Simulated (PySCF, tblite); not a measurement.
# C7H11NO2: geometry, infrared bands and NMR shifts

What infrared bands and NMR shifts should C7H11NO2 (`COC[C@@H]1C=C[C@H]1NC=O`) show?

Computed with tblite 0.8.0 and PySCF 2.14.0, with density-fitted response routines of our own, on a single molecule in the gas phase. Atoms are numbered from 0 throughout.

## 1. The molecule as given

21 atoms, charge 0, multiplicity 1; geometry from: force field or distance geometry start.

Bonds of the start (Å): C0–O1 1.37, O1–C2 1.41, C2–C3 1.51, C3–C4 1.47, C4–C5 1.31, C5–C6 1.48, C6–N7 1.44, N7–C8 1.43, C8–O9 1.28, C6–C3 1.45, C0–H10 1.13, C0–H11 1.10, C0–H12 1.13, C2–H13 1.11, C2–H14 1.10, C3–H15 1.09, C4–H16 1.11, C5–H17 1.09, C6–H18 1.13, N7–H19 1.06, C8–H20 1.07.

## 2. Geometry optimisation with GFN2-xTB

The job: settings as JSON, then the geometry in Å.

```
{"job": {"kind": "relax", "xc": "GFN2-xTB", "basis": "xTB"}, "charge": 0, "multiplicity": 1}
C     -3.466300     0.714100     0.272900
O     -2.217100     0.843000    -0.271200
C     -1.178800     0.321900     0.523200
C      0.082900     0.578100    -0.271400
C     -0.032200    -0.135900    -1.548800
C      0.996800    -0.921900    -1.369200
C      1.223100    -0.290500    -0.051800
N      2.567200     0.225500     0.007200
C      3.476200    -0.304600     0.979400
O      3.095100    -1.211000     1.794400
H     -4.201900     1.165000    -0.453700
H     -3.774200    -0.310700     0.534900
H     -3.517200     1.378100     1.184300
H     -1.143900     0.968500     1.423800
H     -1.335700    -0.721200     0.819400
H      0.215800     1.648300    -0.457200
H     -0.757000    -0.004500    -2.373400
H      1.523600    -1.714500    -1.895700
H      1.078700    -1.081300     0.746200
H      2.871700     0.980400    -0.670200
H      4.484200     0.044600     1.076400
```

Command:

```console
$ OMP_NUM_THREADS=1 python probes_run.py task.json out
```

This one command runs all jobs of the session in turn.

The program printed:

```text
step      E/eV     max force
  0    -858.34144    4.937
  1    -858.99735    4.228
  2    -859.21540    1.903
  3    -859.31401    0.743
  4    -859.38456    0.516
  5    -859.41938    0.940
  6    -859.44706    0.477
  7    -859.46407    0.362
  8    -859.47882    0.325
  9    -859.48917    0.248
 10    -859.49700    0.183
 11    -859.50123    0.220
 12    -859.50583    0.264
 13    -859.51135    0.218
 14    -859.51640    0.203
 15    -859.51999    0.163
 16    -859.52287    0.132
 17    -859.52618    0.159
 18    -859.53004    0.147
 19    -859.53334    0.120
 20    -859.53539    0.094
 21    -859.53673    0.093
 22    -859.53814    0.098
 23    -859.53988    0.102
 24    -859.54173    0.121
 25    -859.54339    0.096
 26    -859.54472    0.082
 27    -859.54574    0.065
 28    -859.54655    0.059
 29    -859.54729    0.063
 30    -859.54808    0.064
 31    -859.54891    0.073
 32    -859.54969    0.057
 33    -859.55034    0.055
 34    -859.55089    0.055
 35    -859.55142    0.044
 36    -859.55199    0.061
 37    -859.55265    0.071
 38    -859.55347    0.074
 39    -859.55451    0.074
 40    -859.55585    0.094
 41    -859.55750    0.097
 42    -859.55928    0.098
 43    -859.56081    0.077
 44    -859.56189    0.075
 45    -859.56268    0.074
 46    -859.56350    0.071
 47    -859.56448    0.070
 48    -859.56558    0.082
 49    -859.56665    0.084
 50    -859.56764    0.083
 51    -859.56858    0.075
 52    -859.56954    0.068
 53    -859.57054    0.077
 54    -859.57158    0.081
 55    -859.57264    0.105
 56    -859.57399    0.102
 57    -859.57548    0.088
 58    -859.57709    0.083
 59    -859.57791    0.095
 60    -859.57934    0.096
 61    -859.58060    0.091
 62    -859.58195    0.084
 63    -859.58304    0.079
 64    -859.58412    0.082
 65    -859.58518    0.075
 66    -859.58597    0.082
 67    -859.58638    0.096
 68    -859.58722    0.054
 69    -859.58782    0.047
 70    -859.58859    0.054
 71    -859.58923    0.074
 72    -859.58981    0.082
 73    -859.59029    0.072
 74    -859.59080    0.052
 75    -859.59123    0.043
 76    -859.59159    0.038
 77    -859.59183    0.034
 78    -859.59200    0.032
 79    -859.59217    0.036
 80    -859.59237    0.040
 81    -859.59262    0.040
 82    -859.59288    0.048
 83    -859.59317    0.049
 84    -859.59345    0.040
 85    -859.59371    0.043
 86    -859.59394    0.048
 87    -859.59421    0.050
 88    -859.59456    0.052
 89    -859.59495    0.055
 90    -859.59527    0.043
 91    -859.59549    0.037
 92    -859.59566    0.029
 93    -859.59580    0.027
 94    -859.59594    0.031
 95    -859.59606    0.024
 96    -859.59617    0.023
 97    -859.59627    0.024
 98    -859.59638    0.028
 99    -859.59648    0.032
100    -859.59656    0.020
101    -859.59663    0.018
102    -859.59668    0.018
103    -859.59672    0.014
104    -859.59675    0.010
105    -859.59677    0.009
```

Relaxation path: (not every step is listed)

```tsv
step	energy from step 0 (eV)	largest force (eV/Å)
0	0.0000	4.9374
1	-0.6559	4.2275
2	-0.8740	1.9031
3	-0.9726	0.7427
4	-1.0431	0.5162
5	-1.0779	0.9396
6	-1.1056	0.4771
7	-1.1226	0.3620
8	-1.1374	0.3246
17	-1.1847	0.1589
26	-1.2033	0.0815
35	-1.2100	0.0442
44	-1.2204	0.0750
53	-1.2291	0.0766
62	-1.2405	0.0840
71	-1.2478	0.0743
80	-1.2509	0.0402
89	-1.2535	0.0549
98	-1.2549	0.0281
100	-1.2551	0.0204
101	-1.2552	0.0179
102	-1.2552	0.0176
103	-1.2553	0.0143
104	-1.2553	0.0105
105	-1.2553	0.0088
```

Distances of close pairs at the start and the end, largest changes first:

```tsv
bond	before (Å)	after (Å)	change (Å)
C3–C6	1.450	1.564	+0.114
N7–C8	1.433	1.347	-0.086
C8–O9	1.277	1.205	-0.072
N7–H19	1.059	1.008	-0.051
C3–C4	1.468	1.509	+0.041
C6–H18	1.133	1.092	-0.040
C0–H10	1.128	1.088	-0.040
C8–H20	1.071	1.106	+0.035
```

The next job starts from the end point, and lists it.

## 3. Harmonic vibrations with GFN2-xTB

The job: settings as JSON, then the geometry in Å.

```
{"job": {"kind": "ir", "xc": "GFN2-xTB", "basis": "xTB"}, "charge": 0, "multiplicity": 1}
C     -3.379058     0.950148     0.613742
O     -2.192319     1.068950    -0.125846
C     -1.176210     0.203989     0.326189
C      0.049049     0.384533    -0.557734
C      0.051730    -0.319909    -1.892042
C      1.124908    -1.056819    -1.623223
C      1.281575    -0.517672    -0.222149
N      2.511595     0.153194     0.097549
C      3.119044     0.016125     1.291842
O      2.733264    -0.683545     2.193497
H     -4.077571     1.675877     0.202138
H     -3.803522    -0.058369     0.526550
H     -3.208426     1.167282     1.675734
H     -0.914486     0.438929     1.370825
H     -1.519436    -0.842118     0.286867
H      0.288048     1.447655    -0.616876
H     -0.618432    -0.239536    -2.726238
H      1.696575    -1.787611    -2.164683
H      1.096782    -1.236459     0.579181
H      2.887590     0.782109    -0.593990
H      4.040380     0.624894     1.358194
```

The program printed:

```text
mode    cm-1     km/mol
  1      31.3      5.54
  2      56.0      4.81
  3      83.2     12.39
  4     111.4      1.91
  5     142.7      6.35
  6     202.2     19.37
  7     220.7     11.12
  8     233.3      3.21
  9     303.4      2.64
 10     320.8     13.30
 11     368.8      5.02
 12     470.7     22.09
 13     520.7     49.25
 14     580.8      3.16
 15     699.7     10.65
 16     785.5     13.24
 17     827.6      1.28
 18     855.8     19.49
 19     918.5      3.92
 20     924.8      5.56
 21     976.0     17.51
 22    1000.8     11.00
 23    1011.1      5.31
 24    1038.7      1.96
 25    1066.0      8.86
 26    1083.1     14.93
 27    1118.9    102.71
 28    1135.6      4.11
 29    1138.4      1.26
 30    1159.6      4.57
 31    1163.4      1.61
 32    1178.3     11.30
 33    1191.1     19.68
 34    1213.6     11.99
 35    1234.8     20.67
 36    1267.4     31.59
 37    1307.1      3.36
 38    1350.6     15.08
 39    1377.8      2.43
 40    1407.4      1.44
 41    1416.3    171.37
 42    1468.6      5.77
 43    1486.7      4.89
 44    1493.2      0.69
 45    1653.8      1.40
 46    1767.9    593.76
 47    2769.7    167.87
 48    2833.2     62.13
 49    2866.6     43.88
 50    2891.5     55.84
 51    2915.9     56.84
 52    2964.8      6.53
 53    2972.2     35.00
 54    3028.4     20.85
 55    3124.5     25.46
 56    3150.0     38.85
 57    3458.9      6.49
```

The strongest bands and the atoms that carry them (share of the mass-weighted mode):

```tsv
cm⁻¹	km/mol	atoms
521	49.2	H19 84 %
1119	102.7	O1 46 %, C0 23 %, C2 17 %
1416	171.4	N7 35 %, H19 24 %, C8 13 %
1768	593.8	C8 63 %, O9 34 %
2770	167.9	H20 94 %
2833	62.1	H13 57 %, H14 34 %
2892	55.8	H11 54 %, H12 38 %
2916	56.8	H12 56 %, H11 40 %
```

## 4. NMR shieldings: PBE0/pcSseg-1

The job, as its differences from that of step 3:

```diff
@@ -1,2 +1,2 @@
-{"job": {"kind": "ir", "xc": "GFN2-xTB", "basis": "xTB"}, "charge": 0, "multiplicity": 1}
+{"job": {"kind": "nmr", "xc": "PBE0", "basis": "pcSseg-1"}, "charge": 0, "multiplicity": 1}
 C     -3.379058     0.950148     0.613742
```

Level: GIAO PBE0/pcSseg-1 NMR shielding, non-relativistic, gas phase.

The program printed:

```text
coarse grid: 17656 points
cycle   1  E = -477.6362925729  dE =  1.736e+00  |g| = 9.588e-01  |ddm| = 4.108e+00
cycle   2  E = -477.0646765264  dE =  5.716e-01  |g| = 1.943e+00  |ddm| = 2.569e+00
cycle   3  E = -477.8055929227  dE = -7.409e-01  |g| = 2.621e-01  |ddm| = 1.951e+00
cycle   4  E = -477.8175606927  dE = -1.197e-02  |g| = 1.171e-01  |ddm| = 2.848e-01
cycle   5  E = -477.8199557300  dE = -2.395e-03  |g| = 2.501e-02  |ddm| = 8.925e-02
cycle   6  E = -477.8200823335  dE = -1.266e-04  |g| = 6.360e-03  |ddm| = 2.327e-02
cycle   7  E = -477.8200903843  dE = -8.051e-06  |g| = 1.732e-03  |ddm| = 5.975e-03
final grid: 170960 points
cycle   8  E = -477.9005638293  dE = -2.756e-05  |g| = 1.636e-02  |ddm| = 4.107e-02
cycle   9  E = -477.9004593180  dE =  1.045e-04  |g| = 2.866e-02  |ddm| = 3.224e-02
cycle  10  E = -477.9006142215  dE = -1.549e-04  |g| = 3.850e-03  |ddm| = 2.194e-02
cycle  11  E = -477.9006171715  dE = -2.950e-06  |g| = 5.048e-04  |ddm| = 2.940e-03
cycle  12  E = -477.9006172164  dE = -4.488e-08  |g| = 1.743e-04  |ddm| = 5.540e-04
cycle  13  E = -477.9006172224  dE = -6.054e-09  |g| = 4.298e-05  |ddm| = 1.683e-04
cycle  14  E = -477.9006172228  dE = -3.539e-10  |g| = 1.872e-05  |ddm| = 5.027e-05
converged SCF energy = -477.9006172228

GIAO shielding tensors (ppm)
atom      isotropic    diamagn.    paramagn.     s11        s22        s33       span
  0 C      125.226     242.456    -117.230     94.396     97.610    183.671     89.275
  1 O      311.082     397.606     -86.524    280.512    311.548    341.185     60.673
  2 C      107.567     248.085    -140.519     75.413     91.589    155.699     80.286
  3 C      128.527     245.032    -116.505    111.018    130.537    144.027     33.009
  4 C       32.287     254.482    -222.195    -84.301     23.975    157.188    241.488
  5 C       41.510     255.607    -214.097    -67.310     48.296    143.544    210.853
  6 C      137.077     250.665    -113.589    108.832    146.815    155.583     46.750
  7 N      117.530     328.521    -210.991     14.904    135.415    202.271    187.367
  8 C       26.846     241.156    -214.310    -68.602     54.299     94.840    163.442
  9 O      -80.925     404.046    -484.971   -396.948   -192.410    346.582    743.531
 10 H       27.782      27.231       0.552     23.767     25.248     34.333     10.566
 11 H       28.354      28.281       0.073     24.650     26.007     34.404      9.754
 12 H       28.363      28.327       0.036     24.793     25.994     34.302      9.509
 13 H       27.835      33.650      -5.814     23.786     28.451     31.269      7.483
 14 H       28.561      33.148      -4.587     25.330     28.745     31.607      6.277
 15 H       29.015      33.162      -4.147     25.723     30.092     31.230      5.507
 16 H       24.889      32.775      -7.886     24.051     24.472     26.145      2.093
 17 H       25.437      32.945      -7.508     24.756     25.026     26.529      1.773
 18 H       26.695      33.508      -6.813     22.797     27.901     29.388      6.591
 19 H       27.108      33.788      -6.679     23.428     28.339     29.557      6.129
 20 H       23.522      23.619      -0.097     19.655     23.171     27.740      8.086
```

It took 2.1 min on 1 thread of Intel Xeon at 2.50GHz, shared host; peak memory 0.95 GiB.

The references, computed at this level on geometries of the same kind, shield at (ppm): 1H TMS 31.72, 13C TMS 186.9, 15N NH3 267.7, 17O H2O 336.1. Their shielding less the atom's gives the shift. The references are single molecules in the gas phase, so shifts against H2O, NH3 or PH3 are not on the usual liquid scales. Atoms listed in one row are averaged.

```tsv
atoms	environment	σ (ppm)	δ (ppm)	δ scaled to CDCl3
C8	amide carbonyl carbon	26.8	160.1	154.3
C4	alkene CH	32.3	154.6	149.0
C5	alkene CH	41.5	145.4	140.0
C2	sp3 CH2 bonded to O	107.6	79.4	75.5
C0	methyl carbon bonded to O	125.2	61.7	58.3
C3	allylic sp3 CH	128.5	58.4	55.1
C6	allylic sp3 CH bonded to N	137.1	49.8	46.7
H20	hydrogen on an amide carbonyl carbon	23.52	8.19	7.83
H16	hydrogen on an alkene CH	24.89	6.83	6.54
H17	hydrogen on an alkene CH	25.44	6.28	6.03
H18	hydrogen on an allylic sp3 CH bonded to N	26.70	5.02	4.84
H19	hydrogen on an amide-type nitrogen	27.11	4.61	–
H13	hydrogen on an sp3 CH2 bonded to O	27.84	3.88	3.76
H10, H11, H12	hydrogen on a methyl carbon bonded to O	28.17	3.55	3.45
H14	hydrogen on an sp3 CH2 bonded to O	28.56	3.16	3.08
H15	hydrogen on an allylic sp3 CH	29.02	2.70	2.65
O9	amide-type carbonyl oxygen	-80.9	417.0	–
O1	ether oxygen	311.1	25.0	–
N7	amide-type nitrogen	117.5	150.2	–
```

The scaled column applies a straight-line fit of computed shieldings to shifts measured in CDCl3 (root-mean-square error 0.16 ppm for H, 1.9 ppm for C).

Charges from the same density, by scheme (e):

```tsv
atoms	Mulliken	IAO	Hirshfeld	ESP fit
C0	-0.03	-0.20	-0.04	-0.22
O1	-0.53	-0.39	-0.15	-0.29
C2	0.15	-0.05	0.00	0.19
C3	-0.20	-0.12	-0.04	-0.39
C4	-0.06	-0.14	-0.04	0.01
C5	-0.04	-0.18	-0.06	-0.54
C6	-0.02	-0.02	0.02	0.77
N7	-0.45	-0.34	-0.10	-0.72
C8	0.42	0.31	0.13	0.50
O9	-0.44	-0.49	-0.29	-0.53
```

Mayer bond orders: C0–O1 0.94, O1–C2 0.92, C2–C3 0.98, C3–C4 1.02, C4–C5 1.78, C5–C6 1.01, C6–N7 0.86, N7–C8 1.19, C8–O9 1.90, C6–C3 0.95.

Ring of atoms C3, C4, C5, C6: NICS(0) 0.4, NICS(1) -2.5, NICS(1)zz 0.8 ppm.

## 5. Outcome

| quantity | value |
| --- | --- |
| strongest single infrared mode (GFN2-xTB) | 1768 cm⁻¹, 594 km/mol |
| zero-point energy (GFN2-xTB) | 106.3 kcal/mol |
| 13C shifts against TMS (PBE0/pcSseg-1) | 160.1, 154.6, 145.4, 79.4, 61.7, 58.4, 49.8 ppm |
| 1H shifts against TMS (PBE0/pcSseg-1, means over atoms taken as alike) | 8.19, 6.83, 6.28, 5.02, 4.61, 3.88, 3.55, 3.16, 2.70 ppm |
| 17O shifts against H2O (PBE0/pcSseg-1) | 417.0, 25.0 ppm |
| 15N shifts against NH3 (PBE0/pcSseg-1) | 150.2 ppm |

What this shows: The optimisation took 105 steps and gained 1.255 eV; among the bonded pairs, C3–C6 changed most, from 1.450 to 1.564 Å. No mode is imaginary among the 57: a minimum at this level. The strongest single mode, at 1768 cm⁻¹, moves mainly C8 and O9. Unscaled tight-binding wavenumbers are off by several per cent, some by more. Its intensities can rank the bands wrongly. At PBE0/pcSseg-1: The widest tensor belongs to O9: span 744 ppm, with a paramagnetic part of -485 ppm.
